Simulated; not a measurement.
# C8H24HfN4: the cost of one run

Program: an electronic-structure code. Level of theory: DFT PBE+D3(BJ), Gaussian basis def2-SVP. These are calculated values, not measurements.

**1. The starting structure**

Bond lengths (14 of 36 bonds, heavy atoms first): Hf1–N2 2.050 Å, N2–C3 1.450 Å, N2–C7 1.450 Å, Hf1–N11 2.050 Å, N11–C12 1.450 Å, N11–C16 1.450 Å, Hf1–N20 2.050 Å, N20–C21 1.450 Å, N20–C25 1.450 Å, Hf1–N29 2.050 Å, N29–C30 1.450 Å, N29–C34 1.450 Å, C3–H4 1.089 Å, C3–H5 1.089 Å. Angles (14 of 66 angles, heavy atoms first): Hf1–N2–C3 123.4°, Hf1–N2–C7 123.4°, C3–N2–C7 113.3°, N2–Hf1–N11 109.5°, N2–Hf1–N20 109.5°, N2–Hf1–N29 109.5°, N11–Hf1–N20 109.5°, N11–Hf1–N29 109.5°, N20–Hf1–N29 109.5°, Hf1–N11–C12 123.4°, Hf1–N11–C16 123.4°, C12–N11–C16 113.3°, Hf1–N20–C21 123.4°, Hf1–N20–C25 123.4°.

Coordinates:

```xyz
37

Hf    0.0000    0.0000    0.0000
N     1.1836    1.1836    1.1836
C     2.1986    0.6580    2.0754
H     1.7696   -0.1420    2.6770
H     3.0282    0.2691    1.4867
H     2.5536    1.4557    2.7262
C     1.0894    2.6300    1.2126
H     1.8400    3.0528    0.5465
H     0.0961    2.9325    0.8842
H     1.2620    2.9814    2.2288
N     1.1836   -1.1836   -1.1836
C     0.9094   -2.5842   -1.4384
H    -0.1671   -2.7330   -1.5089
H     1.3818   -2.8787   -2.3744
H     1.3093   -3.1834   -0.6218
C     2.3786   -0.7038   -1.8496
H     3.0913   -1.5219   -1.9431
H     2.1148   -0.3329   -2.8389
H     2.8193    0.1005   -1.2624
N    -1.1836    1.1836   -1.1836
C    -1.4304    0.9149   -2.5867
H    -0.7225    0.1664   -2.9396
H    -2.4470    0.5437   -2.7084
H    -1.3056    1.8345   -3.1564
C    -1.8576    2.3731   -0.7013
H    -1.6699    3.1966   -1.3888
H    -2.9280    2.1814   -0.6430
H    -1.4765    2.6268    0.2868
N    -1.1836   -1.1836    1.1836
C    -1.7865   -2.4200    0.7256
H    -2.8101   -2.2254    0.4091
H    -1.2120   -2.8113   -0.1128
H    -1.7859   -3.1435    1.5395
C    -1.5016   -0.8680    2.5624
H    -2.3580   -0.1960    2.5893
H    -1.7402   -1.7869    3.0959
H    -0.6432   -0.3863    3.0284
```

**2. Relaxing the atoms: C8H24HfN4**

Input file input.yaml:

```yaml
relax:
  f_tol: 0.001
  max_steps: 200
crystal:
  periodic: [false, false, false]
  atoms:
    - { symbol: Hf, position_ang: [0.0, 0.0, 0.0] }
    - { symbol: "N", position_ang: [1.183568, 1.183568, 1.183568] }
    - { symbol: C, position_ang: [2.198635, 0.657996, 2.075384] }
    - { symbol: H, position_ang: [1.769648, -0.141993, 2.676956] }
    - { symbol: H, position_ang: [3.028197, 0.269109, 1.486746] }
    - { symbol: H, position_ang: [2.553583, 1.455683, 2.726235] }
    - { symbol: C, position_ang: [1.089375, 2.630014, 1.212626] }
    - { symbol: H, position_ang: [1.839954, 3.052809, 0.546461] }
    - { symbol: H, position_ang: [0.096111, 2.932464, 0.884218] }
    - { symbol: H, position_ang: [1.261951, 2.981372, 2.228828] }
    - { symbol: "N", position_ang: [1.183568, -1.183568, -1.183568] }
    - { symbol: C, position_ang: [0.909373, -2.584204, -1.438438] }
    - { symbol: H, position_ang: [-0.167106, -2.73298, -1.508852] }
    - { symbol: H, position_ang: [1.381832, -2.878714, -2.374358] }
    - { symbol: H, position_ang: [1.309308, -3.183423, -0.621805] }
    - { symbol: C, position_ang: [2.378637, -0.703806, -1.849572] }
    - { symbol: H, position_ang: [3.091284, -1.5219, -1.943147] }
    - { symbol: H, position_ang: [2.114783, -0.332927, -2.83888] }
    - { symbol: H, position_ang: [2.819344, 0.100501, -1.262402] }
    - { symbol: "N", position_ang: [-1.183568, 1.183568, -1.183568] }
    - { symbol: C, position_ang: [-1.430441, 0.914874, -2.5867] }
    - { symbol: H, position_ang: [-0.722507, 0.166411, -2.939593] }
    - { symbol: H, position_ang: [-2.446966, 0.543715, -2.708436] }
    - { symbol: H, position_ang: [-1.305601, 1.834503, -3.156434] }
    - { symbol: C, position_ang: [-1.857568, 2.373136, -0.70131] }
    - { symbol: H, position_ang: [-1.669897, 3.196569, -1.388797] }
    - { symbol: H, position_ang: [-2.927958, 2.181398, -0.642968] }
    - { symbol: H, position_ang: [-1.476515, 2.626848, 0.286784] }
    - { symbol: "N", position_ang: [-1.183568, -1.183568, 1.183568] }
    - { symbol: C, position_ang: [-1.786455, -2.419974, 0.725585] }
    - { symbol: H, position_ang: [-2.810127, -2.225388, 0.409147] }
    - { symbol: H, position_ang: [-1.212045, -2.811313, -0.112751] }
    - { symbol: H, position_ang: [-1.785928, -3.143491, 1.53948] }
    - { symbol: C, position_ang: [-1.501555, -0.868035, 2.562425] }
    - { symbol: H, position_ang: [-2.358, -0.195965, 2.589327] }
    - { symbol: H, position_ang: [-1.740151, -1.786943, 3.095887] }
    - { symbol: H, position_ang: [-0.643194, -0.386344, 3.028355] }
basis:
  gaussian: { orbitals: def2-SVP }
hamiltonian:
  xc: pbe
  dispersion: d3bj
scf:
  lower_state_search: "off"
```

Run with:

```bash
$ dft run input.yaml --threads 16 --pin off --max-ram 40960MiB --backend cpu --events-out ev --progress --plain --runs-dir out
```

What time and memory should one allow on 16 threads of Intel Xeon Platinum 8375C at 2.90GHz (Ice Lake), shared host?

About 1.7 min, with a peak of 0.89 GiB.
